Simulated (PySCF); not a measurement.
# C6H6FOP: runs on many settings, part 2 of 2

PySCF 2.14.0. Atoms count from 0.

## 5. Ultraviolet spectrum: B97-D/def2-SVPD

The job: settings as JSON, then the geometry in Å.

```
{"job": {"kind": "uv", "xc": "B97-D", "basis": "def2-SVPD", "nstates": 12, "ntriplets": 0, "tda": false, "scf": {"guess": "1e", "max_cycle": 61}, "grid": 0}, "charge": 0, "multiplicity": 1}
C     -2.636417    -0.939852    -0.235480
O     -1.905493     0.169221     0.219728
C     -0.557468     0.117710     0.094217
C      0.116364     1.243322     0.561435
C      1.485626     1.398403     0.530183
C      2.340992     0.431137     0.020411
C      1.862489    -0.751735    -0.488284
F      2.771232    -1.637513    -0.964681
P      0.212717    -1.292861    -0.613412
H     -2.475416    -1.105708    -1.306929
H     -2.353291    -1.848878     0.307607
H     -3.684668    -0.711880    -0.051164
H     -0.501270     2.030458     0.970051
H      1.911501     2.311210     0.918357
H      3.408691     0.594956     0.016048
```

Level: TDDFT B97-D/def2-SVPD, vertical, gas phase, core orbitals frozen in the response.

The program printed:

```text
final grid: 14032 points
cycle   1  E = -525.6202233862  dE =  1.440e+02  |g| = 1.491e+01  |ddm| = 6.266e+02
cycle   2  E = -607.4995456374  dE = -8.188e+01  |g| = 1.231e+01  |ddm| = 5.659e+02
cycle   3  E = -655.9916205058  dE = -4.849e+01  |g| = 1.539e+01  |ddm| = 3.637e+02
cycle   4  E = -717.6667116069  dE = -6.168e+01  |g| = 8.173e+00  |ddm| = 1.247e+02
cycle   5  E = -668.3913123611  dE =  4.928e+01  |g| = 1.151e+01  |ddm| = 6.444e+01
cycle   6  E = -746.7896140219  dE = -7.840e+01  |g| = 2.188e+00  |ddm| = 4.826e+01
cycle   7  E = -744.6767309220  dE =  2.113e+00  |g| = 3.360e+00  |ddm| = 1.181e+01
cycle   8  E = -747.6940089262  dE = -3.017e+00  |g| = 7.737e-01  |ddm| = 6.808e+00
cycle   9  E = -747.7947604638  dE = -1.008e-01  |g| = 5.716e-01  |ddm| = 2.913e+00
cycle  10  E = -747.8551838554  dE = -6.042e-02  |g| = 2.272e-01  |ddm| = 1.689e+00
cycle  11  E = -747.8675442584  dE = -1.236e-02  |g| = 1.335e-01  |ddm| = 9.356e-01
cycle  12  E = -747.8725674442  dE = -5.023e-03  |g| = 4.005e-02  |ddm| = 3.381e-01
cycle  13  E = -747.8729240301  dE = -3.566e-04  |g| = 1.352e-02  |ddm| = 9.546e-02
cycle  14  E = -747.8729761850  dE = -5.215e-05  |g| = 4.958e-03  |ddm| = 4.311e-02
cycle  15  E = -747.8729819575  dE = -5.772e-06  |g| = 2.354e-03  |ddm| = 1.156e-02
cycle  16  E = -747.8729833175  dE = -1.360e-06  |g| = 4.115e-04  |ddm| = 4.479e-03
cycle  17  E = -747.8729833591  dE = -4.163e-08  |g| = 2.030e-04  |ddm| = 1.331e-03
cycle  18  E = -747.8729833686  dE = -9.474e-09  |g| = 9.488e-05  |ddm| = 5.397e-04
cycle  19  E = -747.8729833698  dE = -1.156e-09  |g| = 6.501e-05  |ddm| = 2.663e-04
cycle  20  E = -747.8729833705  dE = -7.226e-10  |g| = 3.512e-05  |ddm| = 2.069e-04
cycle  21  E = -747.8729833709  dE = -4.134e-10  |g| = 6.462e-06  |ddm| = 9.190e-05
converged SCF energy = -747.8729833709

Static polarisability (au): isotropic 102.650, principal 62.732 110.876 134.342

Singlet excitations
state   eV       nm        f      main configurations
  1   4.1369    299.7   0.02238   H->L 0.66, H-1->L 0.13, H-1->L+1 0.12
  2   4.8479    255.7   0.03706   H-1->L 0.54, H->L+1 0.22, H->L 0.21
  3   4.9493    250.5   0.00882   H-2->L 0.98
  4   5.4499    227.5   0.00549   H-2->L+1 0.98
  5   5.4526    227.4   0.29898   H->L+1 0.59, H-1->L 0.24
  6   5.5871    221.9   0.13775   H-1->L+1 0.68, H-3->L 0.14
  7   5.9645    207.9   0.00490   H->L+2 0.98
  8   6.1202    202.6   0.00523   H->L+3 0.94
  9   6.1654    201.1   0.00010   H-4->L 0.94
 10   6.2727    197.7   0.00820   H->L+4 0.98
 11   6.2902    197.1   0.00006   H-1->L+2 0.97
 12   6.4352    192.7   0.00066   H-1->L+3 0.98
```

Wall time 47 s (1 thread of Intel Xeon Platinum 8488C, shared host); peak memory 0.78 GiB.

It converged, yet the result is unsound: grid level 0 is too coarse. Its HOMO lies at -5.80 eV, against -5.50 eV in step 3 (B97-D/3-21G), a different level, so the two don't compare directly.

## 6. Ultraviolet spectrum: CAM-B3LYP/def2-SVPD

Same as in step 5 but for these lines:

```diff
@@ -1,2 +1,2 @@
-{"job": {"kind": "uv", "xc": "B97-D", "basis": "def2-SVPD", "nstates": 12, "ntriplets": 0, "tda": false, "scf": {"guess": "1e", "max_cycle": 61}, "grid": 0}, "charge": 0, "multiplicity": 1}
+{"job": {"kind": "uv", "xc": "CAM-B3LYP", "basis": "def2-SVPD", "nstates": 6, "ntriplets": 5, "tda": false}, "charge": 0, "multiplicity": 1}
 C     -2.636417    -0.939852    -0.235480
```

With the program's defaults for keys left out, this is: TDDFT CAM-B3LYP/def2-SVPD, vertical, gas phase, core orbitals frozen in the response.

The program printed:

```text
coarse grid: 14032 points
cycle   1  E = -747.8771192899  dE =  1.727e+00  |g| = 6.412e-01  |ddm| = 9.151e+00
cycle   2  E = -747.8438162444  dE =  3.330e-02  |g| = 8.164e-01  |ddm| = 1.969e+00
cycle   3  E = -747.9598842513  dE = -1.161e-01  |g| = 7.845e-02  |ddm| = 1.291e+00
cycle   4  E = -747.9609065501  dE = -1.022e-03  |g| = 4.053e-02  |ddm| = 2.483e-01
cycle   5  E = -747.9612920466  dE = -3.855e-04  |g| = 1.386e-02  |ddm| = 1.161e-01
cycle   6  E = -747.9613404904  dE = -4.844e-05  |g| = 3.626e-03  |ddm| = 4.283e-02
cycle   7  E = -747.9613437552  dE = -3.265e-06  |g| = 7.335e-04  |ddm| = 1.066e-02
final grid: 134224 points
cycle   8  E = -748.0779435441  dE = -3.495e-05  |g| = 4.666e-03  |ddm| = 1.175e-01
cycle   9  E = -748.0779415439  dE =  2.000e-06  |g| = 5.855e-03  |ddm| = 1.889e-02
cycle  10  E = -748.0779479706  dE = -6.427e-06  |g| = 4.541e-04  |ddm| = 1.076e-02
cycle  11  E = -748.0779480139  dE = -4.329e-08  |g| = 1.543e-04  |ddm| = 1.010e-03
cycle  12  E = -748.0779480210  dE = -7.031e-09  |g| = 3.946e-05  |ddm| = 3.782e-04
cycle  13  E = -748.0779480215  dE = -5.302e-10  |g| = 1.966e-05  |ddm| = 1.733e-04
converged SCF energy = -748.0779480215

Static polarisability (au): isotropic 98.998, principal 61.297 107.479 128.220

Singlet excitations
state   eV       nm        f      main configurations
  1   4.5351    273.4   0.02903   H->L 0.59, H-1->L 0.20, H-1->L+1 0.11
  2   5.0761    244.3   0.05236   H-1->L 0.48, H->L 0.28, H->L+1 0.20
  3   5.4829    226.1   0.01280   H-2->L 0.98
  4   5.8425    212.2   0.37624   H->L+1 0.55, H-1->L 0.27
  5   6.1826    200.5   0.31206   H-1->L+1 0.74, H->L+1 0.10, H->L 0.09
  6   6.2536    198.3   0.00003   H-2->L+1 0.95

Triplet excitations (Tamm-Dancoff, eV): 3.1861 3.7626 4.2292 4.6720 4.7064
```

Run time: 52 s. Hardware: 1 thread of Intel Xeon Platinum 8488C, shared host; peak memory 1.1 GiB.

The orbitals next to the gap, with their largest atomic shares:

```csv
orbital,eV,atoms
HOMO−3,-10.98,"O1 24 %, C5 16 %, C4 14 %"
HOMO−2,-9.46,"P8 56 %, C2 11 %, C6 10 %"
HOMO−1,-8.46,"C6 21 %, C3 20 %, P8 14 %"
HOMO,-8.06,"P8 23 %, O1 19 %, C2 18 %"
LUMO,-0.49,"P8 30 %, C4 19 %, C6 14 %"
LUMO+1,0.43,"C2 19 %, C6 18 %, C5 17 %"
LUMO+2,1.37,"C0 28 %, H11 10 %, O1 9 %"
```

With each of the 6 states as a Gaussian band of 0.4 eV half-width at 1/e, the curve within the window shown has maxima at 207 nm (ε 23,000) L/(mol cm). Beyond the last state computed it falls off for lack of states. The curve at chosen wavelengths:

(nm, ε (L/mol/cm)): (189, 5993), (194, 12212), (199, 18633), (204, 22728), (209, 23143), (214, 20128), (219, 15204), (224, 10271), (229, 6598), (234, 4441), (239, 3388), (244, 2891), (249, 2584), (254, 2320), (259, 2079), (264, 1868), (269, 1677), (274, 1487), (279, 1283), (284, 1065), (289, 844), (294, 639), (299, 461), (304, 319), (309, 212), (314, 135)

Further results of this job:

```csv
property,computed
dipole moment (D),1.92
polarisability (Å³),14.67
HOMO–LUMO gap (eV),7.57
−ε(HOMO) (eV),8.06
```

## 7. Outcome

The summary covers parts 1 to 2.

```
                                                            quantity                                            value
                      largest coupling of the table (BP86/def2-SVPD)                         1J(C,F) C6–F7, -484.8 Hz
                                13C shifts against TMS (B97-D/3-21G)       175.1, 168.9, 111.6, 100.5, 98.2, 54.2 ppm
1H shifts against TMS (B97-D/3-21G, means over atoms taken as alike)                       7.27, 7.01, 6.87, 4.54 ppm
                                17O shifts against H2O (B97-D/3-21G)                                        135.7 ppm
                              19F shifts against CFCl3 (B97-D/3-21G)                                        -75.4 ppm
                                31P shifts against PH3 (B97-D/3-21G)                                        289.6 ppm
                                lowest singlet (CAM-B3LYP/def2-SVPD)                      4.54 eV (273 nm), f = 0.029
                            brightest single state of those computed                      state 4, 5.84 eV, f = 0.376
                                                      lowest triplet                                          3.19 eV
                                       property runs in this session  5, of which 1 failed and 1 gave unsound results
```

**Reading.** In the run at BP86/def2-SVPD, the largest coupling of the table is C6–F7, -484.8 Hz, of which the Fermi-contact term gives -478.1 Hz. Couplings across rotatable bonds belong to this one conformer; where others are populated, the observed values are averages. At B97-D/3-21G: The widest tensor belongs to P8: span 430 ppm, with a paramagnetic part of -605 ppm. NICS(1)zz of -20 ppm above the planar ring from C2 marks a diatropic (aromatic) ring current. The first singlet state (HOMO→LUMO 0.59, HOMO−1→LUMO 0.20) lies at 4.54 eV and is weak; of the 6 states computed, the strongest absorption comes from state 4 at 5.84 eV. The lowest triplet lies 1.35 eV below the lowest singlet (triplets in Tamm-Dancoff, singlets in full TDDFT). Couplings from bases without tight functions are rough.
